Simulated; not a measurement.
Below is the output of a Python script on the DFT code, driven from Python that makes a single point in a Gaussian basis of BrFH2OSi, SMILES O[SiH](F)Br. Write a script that gives it. Settings: wB97X-V, 6-31G* basis, multiplicity 1.

```xyz
6

O     0.6384    1.1201   -0.2300
Si    0.0578   -0.3302    0.2412
F     0.2437   -1.3187   -1.0085
Br   -2.0200   -0.1648    0.6768
H     0.3025    1.4064   -1.1499
H     0.8196   -0.7767    1.4242
```

Output of `python energy_brfh2osi.py`:
```text
reference energy    -82706.333832 eV
total energy        -82706.333832 eV
occupied orbitals outside the frozen core (up, down): [34, 34]  frozen: 0  virtual: [54, 54]
mean field: -3039.4017080 Ha, <S^2> = 0.0000, stability: minimum
forces (eV/A)
  O    -0.5161    0.9838   -2.0583
  Si    1.4148   -0.0849   -0.3513
  F    -0.0970   -0.2863    0.1542
  Br   -1.4800   -0.0580    0.3356
  H     0.7714   -0.5180    2.0546
  H    -0.0931   -0.0366   -0.1348
dipole moment 0.708 D
Mulliken: [('O', -0.677), ('Si', 0.915), ('F', -0.363), ('Br', -0.242), ('H', 0.438), ('H', -0.073)]
Alpha     -18.924 eV  occupation 2
Alpha     -17.056 eV  occupation 2
Alpha     -15.652 eV  occupation 2
Alpha     -15.500 eV  occupation 2
Alpha     -14.708 eV  occupation 2
Alpha     -13.634 eV  occupation 2
Alpha     -12.958 eV  occupation 2
Alpha     -12.254 eV  occupation 2
Alpha     -11.367 eV  occupation 2
Alpha     -11.225 eV  occupation 2
Alpha       2.957 eV  occupation 0
Alpha       3.242 eV  occupation 0
Alpha       3.624 eV  occupation 0
Alpha       5.447 eV  occupation 0
Alpha       5.983 eV  occupation 0
Alpha       6.768 eV  occupation 0
```

One script that gives this output:

The script, `energy_brfh2osi.py`:
```python
"""Single point of BrFH2OSi."""

from pathlib import Path

import dft as az
import numpy as np

BASIS_SET = "6-31G*"

geometry_ang = [
    ("O", (0.6384, 1.1201, -0.23)),
    ("Si", (0.0578, -0.3302, 0.2412)),
    ("F", (0.2437, -1.3187, -1.0085)),
    ("Br", (-2.02, -0.1648, 0.6768)),
    ("H", (0.3025, 1.4064, -1.1499)),
    ("H", (0.8196, -0.7767, 1.4242)),
]
molecule = az.Crystal.molecule()
for symbol, xyz in geometry_ang:
    molecule = molecule.atom(symbol, xyz)

job = (
    molecule.calculation()
    .basis(gaussian=BASIS_SET)
    .functional(az.LibraryFunctional("wB97X-V"))
    .forces()
    .orbitals()
)
outcome = job.run(threads=1, pin="off", runs_dir="out")
rep = outcome.report

print("reference energy %16.6f eV" % rep["reference_energy_ev"])
print("total energy     %16.6f eV" % rep["free_energy_ev"])
print("occupied orbitals outside the frozen core (up, down):", rep["n_occupied"], " frozen:", rep["n_frozen"], " virtual:", rep["n_virtual"])

state = rep["mean_field"]["state"]
print(f"mean field: {state['energy']['hartree']:.7f} Ha, <S^2> = {abs(state['spin_squared']):.4f}, stability: {state.get('stability', {}).get('kind')}")

symbols = [site.symbol for site in molecule.cartesian_sites]
print("forces (eV/A)")
for symbol, f in zip(symbols, rep["forces_ev_ang"]):
    print(f"  {symbol:2s} {f[0]:9.4f} {f[1]:9.4f} {f[2]:9.4f}")

charges = rep["charge_distribution"]
print("dipole moment", round(4.803205 * float(np.linalg.norm(charges["dipole_moment_e_ang"])), 3), "D")
print("Mulliken:", [(s, round(q, 3)) for s, q in zip(symbols, charges["mulliken_charges_e"])])

lines = Path(rep["orbitals_path"]).read_text().splitlines()
field_of = lambda key: [line.split("=")[1].strip() for line in lines if line.startswith(key)]
orbitals = [(27.211386 * float(e), s, float(n)) for e, s, n in zip(field_of("Ene="), field_of("Spin="), field_of("Occup="))]
homo = max(e for e, _, n in orbitals if n > 0.5)
lumo = min(e for e, _, n in orbitals if n < 0.5)
for e, spin, n in sorted(orbitals):
    if homo - 10 < e < lumo + 5:
        print(f"{spin:6s} {e:10.3f} eV  occupation {n:.0f}")
```

Caveats:
- Total energies depend on the basis set; only differences at equal settings carry meaning.
- The geometry is a force-field or estimated start, not a minimum of this method, and the basis set is short of its limit.
- Alpha marks a spatial orbital of a restricted run, filled by both spins.
- Levels such as HOMO and LUMO are orbital energies: with these approximate functionals they aren't the ionisation energy and electron affinity, and their gap isn't the fundamental gap.
- Wall time of the script: 14 s on 1 thread of Arm Neoverse V1, with other jobs on the host, peak memory 0.3 GiB.

(A comment or docstring line of the script was reworded after the run, the code is as it ran; lines on the test bed's own set-up are left out of the output.)
